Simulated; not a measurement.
# WSe: a scan of the volume

Aim, for WSe: follow the energy without spin against volume.

Computed with an electronic-structure code (DFT r2SCAN+U, scalar-relativistic, plane waves, PAW, unless a step's input says otherwise).

5 further runs of the same task are left out: 5 that didn't finish. Runs told in other sessions of the task aren't counted.

## (1) The starting structure

It takes space group P6_3/mmc (No. 194, hexagonal). The conventional cell has a = 4.037 Å, b = 4.037 Å, c = 6.753 Å, α = 90.00°, β = 90.00°, γ = 120.00°. W (site symmetry -3m) has 6 Se at 2.88 Å in its first shell of neighbours. Se (site symmetry -6m2) is surrounded by 6 W at 2.88 Å.

Structure file:

```cif
data_structure
_symmetry_space_group_name_H-M 'P6_3/mmc'
_symmetry_Int_Tables_number 194
_cell_length_a 4.0373
_cell_length_b 4.0373
_cell_length_c 6.7531
_cell_angle_alpha 90.000
_cell_angle_beta 90.000
_cell_angle_gamma 120.000
_cell_volume 95.33
loop_
_atom_site_label
_atom_site_type_symbol
_atom_site_symmetry_multiplicity
_atom_site_Wyckoff_symbol
_atom_site_fract_x
_atom_site_fract_y
_atom_site_fract_z
_atom_site_occupancy
W1 W 2 a 0.00000 0.00000 0.00000 1
Se1 Se 2 c 0.33333 0.66667 0.25000 1
```

This cell was relaxed beforehand with the same method: volume 23.83 Å³/atom, gap on the mesh none (metal), site moments up to 3.3 μB.

This is a hypothetical structure, made by putting the elements on a prototype's sites.

## (2) V/V0 = 0.8, start: no spin polarisation

input.yaml

```yaml
crystal:
  lattice:
    - [3.7478575249, 0.0, 0.0]
    - [-1.8739287624, 3.2457398263, 0.0]
    - [0.0, 0.0, 6.2690644071]
  atoms:
    - { symbol: W, position: [0.0, 0.0, 0.0] }
    - { symbol: W, position: [0.0, 0.0, 0.5] }
    - { symbol: Se, position: [0.3333333333, 0.6666666667, 0.25] }
    - { symbol: Se, position: [0.6666666667, 0.3333333333, 0.75] }
basis:
  ecutwfc: 500
kpoints:
  mp_grid: { grid: [12, 12, 6] }
hamiltonian:
  xc: r2scan
  hubbard: { sites: [{ species: W, l: d, u_eff: 6.2 }] }
scf:
  occupations: { method: gaussian, width: 0.1 }
output:
  forces: true
  stress: true
  eigenvalues: true
```

The run is started by

```bash
dft run input.yaml --threads 1 --pin off --max-ram 2560MiB --backend cpu --events-out ev --progress --plain --runs-dir out
```

Log (excerpt; [...] marks lines left out):

```text
Warning: RAYON_NUM_THREADS=1 ignored (pool sized by the plan → 1); use --threads N
W: projections on atomic orbitals take those of the free atom [Kr 4d10 4f14] 5s2 5p6 5d4 6s2, of charge +0.00 (hamiltonian.pseudopotentials.projection_atoms); the dataset's partial waves leave at most 6.5e-5 of an orbital's norm unspanned inside its sphere
Se: projections on atomic orbitals take those of the free atom [Ar] 3d10 4s2 4p4, of charge +0.00 (hamiltonian.pseudopotentials.projection_atoms); the dataset's partial waves leave at most 2.3e-6 of an orbital's norm unspanned inside its sphere
[...]
Pseudopotentials: kind: paw
Pseudopotential: W, paw, valence charge 14, recommended cutoff 500 eV (meta_gga), W.paw
Pseudopotential: Se, paw, valence charge 16, recommended cutoff 500 eV (meta_gga), Se.paw
Functional definition: r2SCAN
[...]
Crystal: 4 atoms, lattice volume = 76.260 Å³
Basis set: ecut = 500 eV, 1943 PW (Γ), exchange–correlation on 120×120×192 points (64 copies of the dense FFT grid, shifted against one another)
Bands: 36, of which v1, the nominal top of the filled ones, is band 30 counted from 1 (29 counted from 0)
Symmetry: 24 space group operations
Space group: P63/mmc (ITA 194), of the structure as read, at distance tolerance 4.2e-5 Å
k-points: 76 of 864
[...]
SCF iter   1: F=—  HF=-31731.187791 eV  |F-HF|=—  |Δ(HF+E_count)|=         —  Δρ=3.06e-2  dr2=3.77e-1  dr2_τ=5.75e-2  ethr=6.27e-4  ⟨swp⟩=1.0  Hψ=13947  notcnv=0
[...]
SCF iter  15: F=-31736.386144 eV  HF=-31736.386144 eV  |F-HF|=8.87e-9  |Δ(HF+E_count)|=   1.04e-7  Δρ=4.76e-6  dr2=2.45e-8  dr2_τ=1.23e-9  ethr=1.67e-10  ⟨swp⟩=9.8  Hψ=11773  notcnv=0
[...]
SCF converged after 15 iterations
Free energy (F): -31736.386144 eV
[...]
E sigma→0 (E₀):  -31736.385064 eV
Entropy (-TS):   -0.002159 eV (-0.540 meV/atom)
Fermi energy:    15.178813 eV
[...]
--- Forces (eV/Å), atoms counted from 1 ---
  atom   1  W      0.00000000    -0.00000000     0.00000000
  atom   2  W     -0.00000000     0.00000000    -0.00000000
  atom   3  Se    -0.00000000    -0.00000000     0.00000000
  atom   4  Se     0.00000000     0.00000000     0.00000000
[...]
--- Stress (GPa, compression-positive) ---
        7.053268      -0.000000       0.000000
       -0.000000       7.053268       0.000000
        0.000000       0.000000      13.808222
  P = ⅓ Tr σ = 9.3049 GPa (93.049 kbar)
--- Band table (eV; the first three rows and the last of 76) ---
[...]
Occupation matrices written to <dir>
```

Run time: 46 s. Hardware: 1 thread of Arm Neoverse V1, shared host; peak memory 0.84 GiB.

Read-out: -7934.0963 eV/atom at zero smearing, pressure 9.30 GPa and no gap on the mesh. The log warns that the count of filled bands differs between k-points.

## (3) V/V0 = 0.86, start: no spin polarisation

Changes to input.yaml since step 2:

```diff
@@ -2,5 +2,5 @@
   lattice:
-    - [3.7478575249, 0.0, 0.0]
-    - [-1.8739287624, 3.2457398263, 0.0]
-    - [0.0, 0.0, 6.2690644071]
+    - [3.8393045261, 0.0, 0.0]
+    - [-1.919652263, 3.3249352525, 0.0]
+    - [0.0, 0.0, 6.4220283703]
   atoms:
```

The run is started by

```bash
dft run input.yaml --threads 1 --pin off --max-ram 2560MiB --backend cpu --events-out ev --progress --plain --runs-dir out
```

Log (excerpt; [...] marks lines left out):

```text
Warning: RAYON_NUM_THREADS=1 ignored (pool sized by the plan → 1); use --threads N
W: projections on atomic orbitals take those of the free atom [Kr 4d10 4f14] 5s2 5p6 5d4 6s2, of charge +0.00 (hamiltonian.pseudopotentials.projection_atoms); the dataset's partial waves leave at most 6.5e-5 of an orbital's norm unspanned inside its sphere
Se: projections on atomic orbitals take those of the free atom [Ar] 3d10 4s2 4p4, of charge +0.00 (hamiltonian.pseudopotentials.projection_atoms); the dataset's partial waves leave at most 2.3e-6 of an orbital's norm unspanned inside its sphere
[...]
Pseudopotentials: kind: paw
Pseudopotential: W, paw, valence charge 14, recommended cutoff 500 eV (meta_gga), W.paw
Pseudopotential: Se, paw, valence charge 16, recommended cutoff 500 eV (meta_gga), Se.paw
Functional definition: r2SCAN
[...]
Crystal: 4 atoms, lattice volume = 81.980 Å³
[...]
SCF iter  14: F=-31736.583852 eV  HF=-31736.583852 eV  |F-HF|=4.49e-8  |Δ(HF+E_count)|=   2.22e-6  Δρ=7.89e-6  dr2=4.32e-8  dr2_τ=1.16e-9  ethr=1.67e-10  ⟨swp⟩=8.8  Hψ=11756  notcnv=0
[...]
SCF converged after 14 iterations
Free energy (F): -31736.583852 eV
[...]
E sigma→0 (E₀):  -31736.583758 eV
Entropy (-TS):   -0.000188 eV (-0.047 meV/atom)
Fermi energy:    13.800994 eV
[...]
--- Forces (eV/Å), atoms counted from 1 ---
  atom   1  W     -0.00000000    -0.00000000    -0.00000000
  atom   2  W     -0.00000000    -0.00000000     0.00000000
  atom   3  Se     0.00000000    -0.00000000    -0.00000000
  atom   4  Se    -0.00000000    -0.00000000     0.00000000
[...]
--- Stress (GPa, compression-positive) ---
        0.739118       0.000000       0.000000
        0.000000       0.739118       0.000000
        0.000000       0.000000       4.904033
  P = ⅓ Tr σ = 2.1274 GPa (21.274 kbar)
--- Band table (eV; the first three rows and the last of 76) ---
[...]
Occupation matrices written to <dir>
```

Wall time 51 s (1 thread of Arm Neoverse V1, shared host); peak memory 0.87 GiB.

Result: -7934.1459 eV/atom at zero smearing, pressure 2.13 GPa and a gap of 0.11 eV on the mesh.

## (4) V/V0 = 0.92, start: no spin polarisation

Changes to input.yaml since step 3:

```diff
@@ -2,5 +2,5 @@
   lattice:
-    - [3.8393045261, 0.0, 0.0]
-    - [-1.919652263, 3.3249352525, 0.0]
-    - [0.0, 0.0, 6.4220283703]
+    - [3.9265911756, 0.0, 0.0]
+    - [-1.9632955878, 3.4005277083, 0.0]
+    - [0.0, 0.0, 6.5680332874]
   atoms:
```

The run is started by

```bash
dft run input.yaml --threads 1 --pin off --max-ram 2560MiB --backend cpu --events-out ev --progress --plain --runs-dir out
```

Log (excerpt; [...] marks lines left out):

```text
Warning: RAYON_NUM_THREADS=1 ignored (pool sized by the plan → 1); use --threads N
W: projections on atomic orbitals take those of the free atom [Kr 4d10 4f14] 5s2 5p6 5d4 6s2, of charge +0.00 (hamiltonian.pseudopotentials.projection_atoms); the dataset's partial waves leave at most 6.5e-5 of an orbital's norm unspanned inside its sphere
Se: projections on atomic orbitals take those of the free atom [Ar] 3d10 4s2 4p4, of charge +0.00 (hamiltonian.pseudopotentials.projection_atoms); the dataset's partial waves leave at most 2.3e-6 of an orbital's norm unspanned inside its sphere
[...]
Pseudopotentials: kind: paw
Pseudopotential: W, paw, valence charge 14, recommended cutoff 500 eV (meta_gga), W.paw
Pseudopotential: Se, paw, valence charge 16, recommended cutoff 500 eV (meta_gga), Se.paw
Functional definition: r2SCAN
[...]
Crystal: 4 atoms, lattice volume = 87.700 Å³
[...]
SCF iter  15: F=-31736.561524 eV  HF=-31736.561524 eV  |F-HF|=6.73e-10  |Δ(HF+E_count)|=   8.34e-8  Δρ=3.32e-6  dr2=1.30e-8  dr2_τ=6.92e-10  ethr=1.67e-10  ⟨swp⟩=9.9  Hψ=10714  notcnv=0
[...]
SCF converged after 15 iterations
Free energy (F): -31736.561524 eV
[...]
E sigma→0 (E₀):  -31736.561524 eV
Entropy (-TS):   -0.000000 eV (-0.000 meV/atom)
Fermi energy:    12.634068 eV
[...]
--- Forces (eV/Å), atoms counted from 1 ---
  atom   1  W      0.00000000    -0.00000000     0.00000000
  atom   2  W      0.00000000     0.00000000     0.00000000
  atom   3  Se    -0.00000000     0.00000000     0.00000000
  atom   4  Se    -0.00000000    -0.00000000     0.00000000
[...]
--- Stress (GPa, compression-positive) ---
       -3.828522      -0.000000       0.000000
        0.000000      -3.828522       0.000000
        0.000000       0.000000      -1.528719
  P = ⅓ Tr σ = -3.0619 GPa (-30.619 kbar)
--- Band table (eV; the first three rows and the last of 76) ---
[...]
Occupation matrices written to <dir>
```

Run time: 54 s. Hardware: 1 thread of Arm Neoverse V1, shared host; peak memory 0.89 GiB.

This run gives -7934.1404 eV/atom at zero smearing, pressure -3.06 GPa and a gap of 0.56 eV on the mesh.

## (5) V/V0 = 0.96, start: no spin polarisation

Changes to input.yaml since step 4:

```diff
@@ -2,5 +2,5 @@
   lattice:
-    - [3.9265911756, 0.0, 0.0]
-    - [-1.9632955878, 3.4005277083, 0.0]
-    - [0.0, 0.0, 6.5680332874]
+    - [3.9826929149, 0.0, 0.0]
+    - [-1.9913464574, 3.4491132397, 0.0]
+    - [0.0, 0.0, 6.6618750129]
   atoms:
```

The run is started by

```bash
dft run input.yaml --threads 1 --pin off --max-ram 2560MiB --backend cpu --events-out ev --progress --plain --runs-dir out
```

Log (excerpt; [...] marks lines left out):

```text
[...]
SCF converged after 16 iterations
Free energy (F): -31736.457361 eV
[...]
E sigma→0 (E₀):  -31736.457361 eV
Fermi energy:    11.906310 eV
[...]
--- Forces (eV/Å), atoms counted from 1 ---
  atom   1  W     -0.00000000     0.00000000    -0.00000000
  atom   2  W      0.00000000     0.00000000     0.00000000
  atom   3  Se    -0.00000000     0.00000000     0.00000000
  atom   4  Se     0.00000000    -0.00000000     0.00000000
[...]
--- Stress (GPa, compression-positive) ---
       -6.046595      -0.000000       0.000000
       -0.000000      -6.046595       0.000000
        0.000000       0.000000      -4.664501
  P = ⅓ Tr σ = -5.5859 GPa (-55.859 kbar)
--- Band table (eV; the first three rows and the last of 76) ---
[...]
Occupation matrices written to <dir>
```

It took 65 s on 1 thread of Arm Neoverse V1, shared host; peak memory 0.91 GiB.

This run gives -7934.1143 eV/atom at zero smearing, pressure -5.59 GPa and a gap of 0.75 eV on the mesh.

## (6) V/V0 = 1.04, start: no spin polarisation

Changes to input.yaml since step 5:

```diff
@@ -2,5 +2,5 @@
   lattice:
-    - [3.9826929149, 0.0, 0.0]
-    - [-1.9913464574, 3.4491132397, 0.0]
-    - [0.0, 0.0, 6.6618750129]
+    - [4.0903850293, 0.0, 0.0]
+    - [-2.0451925147, 3.5423773467, 0.0]
+    - [0.0, 0.0, 6.8420122773]
   atoms:
```

The run is started by

```bash
dft run input.yaml --threads 1 --pin off --max-ram 2560MiB --backend cpu --events-out ev --progress --plain --runs-dir out
```

Log (excerpt; [...] marks lines left out):

```text
[...]
SCF converged after 15 iterations
Free energy (F): -31736.101849 eV
[...]
E sigma→0 (E₀):  -31736.101849 eV
Fermi energy:    10.489159 eV
[...]
--- Forces (eV/Å), atoms counted from 1 ---
  atom   1  W     -0.00000000    -0.00000000     0.00000000
  atom   2  W      0.00000000    -0.00000000    -0.00000000
  atom   3  Se    -0.00000000     0.00000000    -0.00000000
  atom   4  Se     0.00000000    -0.00000000     0.00000000
[...]
--- Stress (GPa, compression-positive) ---
       -9.088636      -0.000000       0.000000
        0.000000      -9.088636       0.000000
        0.000000       0.000000      -8.984951
  P = ⅓ Tr σ = -9.0541 GPa (-90.541 kbar)
--- Band table (eV; the first three rows and the last of 76) ---
[...]
Occupation matrices written to <dir>
```

Wall time 66 s (1 thread of Arm Neoverse V1, shared host); peak memory 0.93 GiB.

Result: -7934.0255 eV/atom at zero smearing, pressure -9.05 GPa and a gap of 0.80 eV on the mesh.

## (7) V/V0 = 1.1, start: no spin polarisation

Changes to input.yaml since step 6:

```diff
@@ -2,5 +2,5 @@
   lattice:
-    - [4.0903850293, 0.0, 0.0]
-    - [-2.0451925147, 3.5423773467, 0.0]
-    - [0.0, 0.0, 6.8420122773]
+    - [4.1675802588, 0.0, 0.0]
+    - [-2.0837901294, 3.6092303764, 0.0]
+    - [0.0, 0.0, 6.9711372139]
   atoms:
```

The run is started by

```bash
dft run input.yaml --threads 1 --pin off --max-ram 2560MiB --backend cpu --events-out ev --progress --plain --runs-dir out
```

Log (excerpt; [...] marks lines left out):

```text
[...]
The result is that of the SCF that stage 1 started: 4.7 eV lower in free energy than the state whose close was followed first; 32 iterations were spent on what was left
SCF converged after 9 iterations
Free energy (F): -31735.747568 eV
[...]
E sigma→0 (E₀):  -31735.747568 eV
Fermi energy:    9.499598 eV
[...]
--- Forces (eV/Å), atoms counted from 1 ---
  atom   1  W     -0.00000000     0.00000000    -0.00000000
  atom   2  W     -0.00000000     0.00000000     0.00000000
  atom   3  Se     0.00000000     0.00000000     0.00000000
  atom   4  Se     0.00000000    -0.00000000     0.00000000
[...]
--- Stress (GPa, compression-positive) ---
      -10.511697       0.000000      -0.000000
       -0.000000     -10.511697       0.000000
       -0.000000       0.000000     -11.026350
  P = ⅓ Tr σ = -10.6832 GPa (-106.832 kbar)
--- Band table (eV; the first three rows and the last of 76) ---
[...]
Occupation matrices written to <dir>
```

Caution: the run may have ended on a state that is not the lowest.

It took 4.8 min on 1 thread of Arm Neoverse V1, shared host; peak memory 1 GiB.

This run gives -7933.9369 eV/atom at zero smearing, pressure -10.68 GPa and a gap of 0.70 eV on the mesh.

## (8) V/V0 = 1.18, start: no spin polarisation

Changes to input.yaml since step 7:

```diff
@@ -2,5 +2,5 @@
   lattice:
-    - [4.1675802588, 0.0, 0.0]
-    - [-2.0837901294, 3.6092303764, 0.0]
-    - [0.0, 0.0, 6.9711372139]
+    - [4.2662576453, 0.0, 0.0]
+    - [-2.1331288226, 3.6946874999, 0.0]
+    - [0.0, 0.0, 7.1361954871]
   atoms:
```

The run is started by

```bash
dft run input.yaml --threads 1 --pin off --max-ram 2560MiB --backend cpu --events-out ev --progress --plain --runs-dir out
```

Log (excerpt; [...] marks lines left out):

```text
Warning: RAYON_NUM_THREADS=1 ignored (pool sized by the plan → 1); use --threads N
W: projections on atomic orbitals take those of the free atom [Kr 4d10 4f14] 5s2 5p6 5d4 6s2, of charge +0.00 (hamiltonian.pseudopotentials.projection_atoms); the dataset's partial waves leave at most 6.5e-5 of an orbital's norm unspanned inside its sphere
Se: projections on atomic orbitals take those of the free atom [Ar] 3d10 4s2 4p4, of charge +0.00 (hamiltonian.pseudopotentials.projection_atoms); the dataset's partial waves leave at most 2.3e-6 of an orbital's norm unspanned inside its sphere
[...]
Pseudopotentials: kind: paw
Pseudopotential: W, paw, valence charge 14, recommended cutoff 500 eV (meta_gga), W.paw
Pseudopotential: Se, paw, valence charge 16, recommended cutoff 500 eV (meta_gga), Se.paw
Functional definition: r2SCAN
[...]
Crystal: 4 atoms, lattice volume = 112.484 Å³
[...]
SCF iter  14: F=-31735.204419 eV  HF=-31735.204419 eV  |F-HF|=6.77e-9  |Δ(HF+E_count)|=   3.00e-6  Δρ=2.85e-6  dr2=1.08e-8  dr2_τ=2.07e-9  ethr=1.67e-10  ⟨swp⟩=8.7  Hψ=13489  notcnv=0
[...]
SCF converged after 14 iterations
Free energy (F): -31735.204419 eV
[...]
E sigma→0 (E₀):  -31735.204419 eV
Entropy (-TS):   -0.000000 eV (-0.000 meV/atom)
Fermi energy:    8.327978 eV
[...]
--- Forces (eV/Å), atoms counted from 1 ---
  atom   1  W      0.00000000    -0.00000000     0.00000000
  atom   2  W      0.00000000    -0.00000000     0.00000000
  atom   3  Se     0.00000000     0.00000000     0.00000000
  atom   4  Se    -0.00000000    -0.00000000     0.00000000
[...]
--- Stress (GPa, compression-positive) ---
      -11.657908      -0.000000       0.000000
        0.000000     -11.657908       0.000000
        0.000000       0.000000     -12.701157
  P = ⅓ Tr σ = -12.0057 GPa (-120.057 kbar)
--- Band table (eV; the first three rows and the last of 76) ---
[...]
Occupation matrices written to <dir>
```

Run time: 75 s. Hardware: 1 thread of Arm Neoverse V1, shared host; peak memory 1 GiB.

Read-out: -7933.8011 eV/atom at zero smearing, pressure -12.01 GPa and a gap of 0.54 eV on the mesh.

## (9) What the volume changes

The cell is scaled evenly at fixed fractional positions; V0 is the volume of the base cell. Start: no spin polarisation.

| V/V0 | energy above the lowest (meV/atom) | pressure (GPa) |
| --- | --- | --- |
| 0.80 | 49.7 | 9.3 |
| 0.86 | 0.00 | 2.1 |
| 0.92 | 5.56 | -3.1 |
| 0.96 | 31.6 | -5.6 |
| 1.00 | 70.9 | -7.5 |
| 1.04 | 120 | -9.1 |
| 1.10 | 209 | -10.7 |
| 1.18 | 345 | -12.0 |

## (10) Summary of results

| quantity | value |
| --- | --- |
| lowest point, start “no spin polarisation” | V/V0 = 0.86 |

For the start “no spin polarisation” the lowest point lies at V/V0 = 0.86. The pressure passes through zero near V/V0 = 0.885, about 21.08 Å³/atom. The base cell is magnetic, so this curve without spin is not the ground state's. Spin-orbit coupling is left out, which matters for the bands of W.
